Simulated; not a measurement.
# BAs (wurtzite type): Wannier functions and tight-binding models, part 3 of 4

Where do the localised orbitals of BAs (wurtzite type) sit, how far are they spread, and how do the settings change that? The runs, in order: PBE, anion s p, 6×6×4; PBE, anion s p, 6×6×2; PBE, anion s p, 12×12×4; PBE, anion p, 6×6×4; PBE, all s p, disentangled, 6×6×4; r2SCAN, anion s p, 6×6×4; r2SCAN, anion p, 6×6×4; HSE06, anion s p, 6×6×4; HSE06, anion p, 6×6×4 (level, trial orbitals, Wannier mesh).

Plane waves, PAW. Earlier steps stand in the parts before.

## 7. r2SCAN, anion s p, 6×6×4

Input file input.yaml:

```yaml
crystal:
  lattice:
    - [3.3654545712, 0.0, 0.0]
    - [-1.6827272856, 2.9145691539, 0.0]
    - [0.0, 0.0, 5.5751811445]
  atoms:
    - { symbol: B, position: [0.3333333333, 0.6666666667, 0.0004326171] }
    - { symbol: B, position: [0.6666666667, 0.3333333333, 0.5004326171] }
    - { symbol: As, position: [0.3333333333, 0.6666666667, 0.3745673829] }
    - { symbol: As, position: [0.6666666667, 0.3333333333, 0.8745673829] }
kpoints:
  mp_grid: { grid: [9, 9, 4] }
  band_path:
    path:
      - [[0.0, 0.0, 0.0], [0.5, 9.261700516448e-17, -1.067127876996e-34], [0.3333333333333, 0.3333333333333, -1.573995568461e-34], [0.0, 0.0, 0.0], [-5.574185979755e-52, -1.504217240026e-51, 0.5], [0.5, 9.261700516448e-17, 0.5], [0.3333333333333, 0.3333333333333, 0.5], [-5.574185979755e-52, -1.504217240026e-51, 0.5]]
      - [[0.5, 9.261700516448e-17, 0.5], [0.5, 9.261700516448e-17, -1.067127876996e-34]]
      - [[0.3333333333333, 0.3333333333333, 0.5], [0.3333333333333, 0.3333333333333, -1.573995568461e-34]]
    npoints: 10
hamiltonian:
  xc: r2scan
scf:
  occupations: { method: fixed }
  n_extra_bands: 6
output:
  forces: false
  stress: false
  eigenvalues: true
  wannier:
    kmesh: [6, 6, 4]
    projections: [{ species: As, l: s, shell: 4 }, { species: As, l: p, shell: 4 }]
    minimise: true
    write_hr: true
    conv_tol: 1.0e-08
    max_iter: 3000
  write_density: true
  write_potential: true
  elf: true
  volumetric_format: npy
```

Command:

```
$ dft run input.yaml --threads 4 --pin off --max-ram 3686MiB --backend cpu --events-out ev --progress --plain --runs-dir out
```

What it wrote:

```text
Warning: RAYON_NUM_THREADS=4 ignored (pool sized by the plan → 4); use --threads N
scf.n_extra_bands = 6 over 18 filled bands (N_el = 36.0): the run solves 24 bands
Engine: dft, aarch64-unknown-linux-gnu
Pseudopotentials: kind: paw
Pseudopotential: B, paw, valence charge 3, recommended cutoff 500 eV (meta_gga), B.paw
Pseudopotential: As, paw, valence charge 15, recommended cutoff 500 eV (meta_gga), As.paw
Functional definition: r2SCAN
  parameter k0 = 0.174
  parameter k1 = 0.065
  parameter a1 = 4.9479
  exchange = r2scan_x(k0 = k0, k1 = k1, a1 = a1)
  correlation = r2scan_c
Crystal: 4 atoms, lattice volume = 54.686 Å³
Basis set: ecut = 500 eV, 1365 PW (Γ), exchange–correlation on 100×100×180 points (64 copies of the dense FFT grid, shifted against one another)
Bands: 24, of which v1, the nominal top of the filled ones, is band 18 counted from 1 (17 counted from 0)
Symmetry: 12 space group operations
Space group: P63mc (ITA 186), of the structure as read, at distance tolerance 3.8e-5 Å
k-points: 36 of 324 (time reversal used)
Non-local potential: B, projectors of the file, l = 0: 2, l = 1: 2, l = 2: 1
Non-local potential: As, projectors of the file, l = 0: 2, l = 1: 2, l = 2: 3, l = 3: 1
PAW form: soft (Blöchl's): semilocal exchange-correlation on the pseudo side does not see the compensation charge
PAW frozen core: B, regenerated for the run's functional (the file was generated under x = pbe(κ = 0.804, μ = 0.2195149727645171), c = pbe(β = 0.06672455060314922))
PAW frozen core: As, regenerated for the run's functional (the file was generated under x = pbe(κ = 0.804, μ = 0.2195149727645171), c = pbe(β = 0.06672455060314922))
PAW one-centre angular grid: B, 302 points (default); XC on 160 Gauss nodes
PAW one-centre angular grid: As, 590 points (default); XC on 160 Gauss nodes
Initial density: superposition of atomic densities (neutral atoms: chi_scale 0, normalization atom), corrected by the library's trained network
Initial wavefunctions: pseudopotential atomic-orbital guess
Functional: x = r2scan, c = r2scan; τ floored in thin density (d = 2e-4 eV/Å³)
SCF iter   1: F=—  HF=-10042.586411 eV  |F-HF|=—  |Δ(HF+E_count)|=         —  Δρ=5.85e-3  dr2=1.85e-2  dr2_τ=1.91e-1  ethr=1.77e-3  ⟨swp⟩=4.5  Hψ=3343  notcnv=0  defer=127
preconditioner: auto → Resta (q_TF=auto, 2.545 Å⁻¹)  ε∞=3.7  [insulator: Δε(μ)=1.330 eV  Ē_g=12.131 eV  n_scr=22 (ndim 8)  ℏωp=20.1 eV  f_vac=0.005  ε∞_Penn≈3.7]
SCF iter   2: F=—  HF=-10042.637112 eV  |F-HF|=—  |Δ(HF+E_count)|=   5.07e-2  Δρ=3.08e-3  dr2=3.07e-3  dr2_τ=1.18e-4  ethr=5.15e-5  ⟨swp⟩=2.0  Hψ=1878  notcnv=0  defer=139
SCF iter   3: F=—  HF=-10042.637256 eV  |F-HF|=—  |Δ(HF+E_count)|=   1.45e-4  Δρ=1.45e-3  dr2=6.13e-4  dr2_τ=1.36e-5  ethr=8.52e-6  ⟨swp⟩=2.4  Hψ=1069  notcnv=0  defer=140
SCF iter   4: F=—  HF=-10042.637351 eV  |F-HF|=—  |Δ(HF+E_count)|=   9.52e-5  Δρ=2.55e-4  dr2=2.66e-5  dr2_τ=3.47e-7  ethr=1.70e-6  ⟨swp⟩=2.2  Hψ=1022  notcnv=0  defer=140
SCF iter   5: F=—  HF=-10042.637357 eV  |F-HF|=—  |Δ(HF+E_count)|=   5.41e-6  Δρ=3.48e-5  dr2=6.74e-7  dr2_τ=1.44e-8  ethr=7.39e-8  ⟨swp⟩=2.1  Hψ=1005  notcnv=0  defer=63
SCF iter   6: F=-10042.637357 eV  HF=-10042.637357 eV  |F-HF|=7.80e-9  |Δ(HF+E_count)|=   3.33e-7  Δρ=7.23e-6  dr2=1.72e-8  dr2_τ=4.29e-10  ethr=2.78e-10  ⟨swp⟩=8.9  Hψ=3287  notcnv=0
SCF 1 converged in 6 iterations: F = -10042.637357 eV  dr2 = 1.72e-8
NSCF: frozen V_eff on 93 k-points
NSCF: frozen V_eff on 24 k-points
the Wannier pass solved 24 of the 144 points of its mesh, and has the states at the others by symmetry: states obtained by the crystal's operations at points that were solved too leave a residual of 2.83e-13 eV (read by the count's bands and the next), within 6.67e-6 eV
SCF converged after 6 iterations
Free energy (F): -10042.637357 eV
Harris-Foulkes:  -10042.637357 eV  (|F-HF|=7.80e-9)
Internal energy: -10042.637357 eV  (E = F + TS)
E sigma→0 (E₀):  -10042.637357 eV
Fermi energy:    11.231246 eV
--- Per-component energies (eV) ---
  E_band       = -446.982020
  E_kinetic    = 302.951754
  E_local      = -3398.499881  (includes V_loc(G=0)·N_el)
  E_nonlocal   = -1315.280688
  E_hartree    = 1886.368925
  E_xc         = -211.220588
  E_vxc        = -251.120428  (∫ρ·V_xc dr)
  E_paw        = -3858.340209  (= ΣΔE_a)
  E_vpaw       = 429.738611  (= ΣTr[D̂ρ^β])
  E_aug_tail   = -0.000013  (compensation charges beyond the density's cutoff)
  E_vtau       = 12.495684  (kinetic-family band-sum trace: ∫τ·v_τ [+ j·A + Jᵃ·Aᵃ] dr)
  E_ewald      = -3445.664957
  E_core_change = -2.951700  (= ΣΔE_core)
  E_smearing   = -0.000000  (= −TS)
  E_closure    = 0.000000  (closes the sum)
  Σ components = -10042.637357   (vs F -10042.637357, Δ=0.00e0)
--- Band table (eV; the first three rows and the last of 36) ---
  k-point 0: bands = ["-25.6368", "-25.6333", "-25.6318", "-25.6318", "-25.6279", "-25.6279", "-25.6088", "-25.6088", "-25.6031", "-25.6031", "-5.1613", "-2.2226", "1.7613", "9.0198", "9.0198", "10.8318", "11.2312", "11.2312", "13.6621", "14.1062", "14.1062", "14.4689", "16.6507", "17.2524"]
  k-point 1: bands = ["-25.6363", "-25.6338", "-25.6313", "-25.6313", "-25.6286", "-25.6286", "-25.6079", "-25.6079", "-25.6039", "-25.6039", "-4.8976", "-2.9961", "3.0594", "8.7933", "9.2473", "9.2473", "10.7348", "10.7348", "13.8534", "14.6105", "14.6105", "14.9349", "16.7053", "16.7053"]
  k-point 2: bands = ["-25.6351", "-25.6351", "-25.6300", "-25.6300", "-25.6300", "-25.6300", "-25.6058", "-25.6058", "-25.6058", "-25.6058", "-4.1306", "-4.1306", "5.7206", "5.7206", "9.8829", "9.8829", "9.8829", "9.8829", "14.3836", "14.3836", "15.6267", "15.6267", "15.6267", "15.6267"]
  k-point 35: bands = ["-25.6324", "-25.6324", "-25.6246", "-25.6246", "-25.6224", "-25.6224", "-25.6051", "-25.6051", "-25.6050", "-25.6050", "-0.9747", "-0.9747", "2.1652", "2.1652", "4.8675", "4.8675", "8.2306", "8.2306", "14.2154", "14.2154", "16.4877", "16.4877", "19.0687", "19.0687"]
Wannier search: line search 1 of at most 3000: gauge-dependent spread (as the search counts it) 5.8779323 Å², largest recent change 2.9e0 Å² and fall left 9.0e-2 Å² against conv_tol 1.0e-8 Å², 0 stops escaped
```

Run time: 6.5 s. Hardware: 4 threads of Arm Neoverse V1, shared host; peak memory 0.49 GiB.

wannier.win names the bands that the functions span: 11-18 (counted from 1; 18 are filled).

The head of wannier.spreads.toml:

```toml
omega_i_ang2 = 10.95866530602629
omega_d_ang2 = 0.010010425439323732
omega_od_ang2 = 1.0294596627023394
omega_total_ang2 = 11.998135394167953
least_projectability = 0.515512938856358
b_vectors_match_mmn = true
n_iter = 26
converged = true
rejected_fitted_steps = 1
```

The functions (centres in Å, on-site energies from the top of the filled bands):

| n | x | y | z | spread (Å²) | on-site (eV) | nearest atoms | distance (Å) |
| --- | --- | --- | --- | --- | --- | --- | --- |
| 1 | -0.804 | 1.479 | 2.420 | 1.475 | -7.154 | As3 | 0.99 |
| 2 | 2.487 | 1.436 | 5.207 | 1.475 | -7.154 | As4 | 0.99 |
| 3 | 0.000 | 1.943 | 1.095 | 1.573 | -7.107 | As3 | 0.99 |
| 4 | 0.804 | 1.479 | 2.420 | 1.475 | -7.154 | As3 | 0.99 |
| 5 | 0.000 | 2.872 | 2.420 | 1.475 | -7.154 | As3 | 0.99 |
| 6 | 1.683 | 0.972 | 3.883 | 1.573 | -7.107 | As4 | 0.99 |
| 7 | 0.878 | 1.436 | 5.207 | 1.475 | -7.154 | As4 | 0.99 |
| 8 | 1.683 | 0.043 | 5.207 | 1.475 | -7.154 | As4 | 0.99 |

Along the path each interpolated band stays within 0.01, 0.01, 0.04, 0.08, 0.08, 0.08, 0.05, 0.04 eV of the nearest computed level, from the lowest band up.

## 8. r2SCAN, anion p, 6×6×4

input.yaml: that of step 7 with these lines changed.

```diff
@@ -29,3 +29,3 @@
     kmesh: [6, 6, 4]
-    projections: [{ species: As, l: s, shell: 4 }, { species: As, l: p, shell: 4 }]
+    projections: [{ species: As, l: p, shell: 4 }]
     minimise: true
```

Command:

```
$ dft run input.yaml --threads 4 --pin off --max-ram 3686MiB --backend cpu --events-out ev --progress --plain --runs-dir out
```

What it wrote, shortened:

```text
Warning: RAYON_NUM_THREADS=4 ignored (pool sized by the plan → 4); use --threads N
scf.n_extra_bands = 6 over 18 filled bands (N_el = 36.0): the run solves 24 bands
[...]
[... 4 set-up lines as earlier in the session ...]
[...]
Crystal: 4 atoms, lattice volume = 54.686 Å³
Basis set: ecut = 500 eV, 1365 PW (Γ), exchange–correlation on 100×100×180 points (64 copies of the dense FFT grid, shifted against one another)
[...]
SCF converged after 6 iterations
Free energy (F): -10042.637357 eV
[...]
E sigma→0 (E₀):  -10042.637357 eV
Fermi energy:    11.231246 eV
[...]
--- Band table (eV; the first three rows and the last of 36) ---
[... band rows left out ...]
[...]
Wannier search: line search 1 of at most 3000: gauge-dependent spread (as the search counts it) 2.0013073 Å², largest recent change 9.8e-1 Å² and fall left 6.1e-3 Å² against conv_tol 1.0e-8 Å², 0 stops escaped
WARN: <dir> 100 periodic images of 100 elements of H(R) lie 4.88e-4 to 1.95e-3 Å beyond their element's nearest image, near the 9.77e-4 Å window within which an element is shared among its images; whether they share it moves the interpolated H(k) by 4.6e-3 eV (Frobenius norm, root mean [...]
```

It took 6.4 s on 4 threads of Arm Neoverse V1, shared host; peak memory 0.49 GiB.

wannier.win names the bands that the functions span: 13-18 (counted from 1; 18 are filled).

The head of wannier.spreads.toml:

```toml
omega_i_ang2 = 14.879763241731524
omega_d_ang2 = 0.08487065987449714
omega_od_ang2 = 1.878132098195087
omega_total_ang2 = 16.84276599980111
least_projectability = 0.3698320255035969
b_vectors_match_mmn = true
n_iter = 28
converged = true
rejected_fitted_steps = 0
```

The functions (centres in Å, on-site energies from the top of the filled bands):

```
n       x      y      z  spread (Å²)  on-site (eV)  nearest atoms  distance (Å)
1   0.083  1.896  1.535        2.877        -5.017            As3          0.56
2  -0.262  1.598  2.361        2.774        -5.029            As3          0.51
3   0.159  2.351  2.361        2.771        -5.028            As3          0.52
4   1.766  1.019  4.323        2.877        -5.017            As4          0.56
5   1.421  1.317  5.149        2.774        -5.029            As4          0.51
6   1.842  0.563  5.148        2.771        -5.028            As4          0.52
```

Along the path each interpolated band stays within 0.06, 0.08, 0.07, 0.07, 0.06, 0.05 eV of the nearest computed level, from the lowest band up.

[end of part 3 of 4]
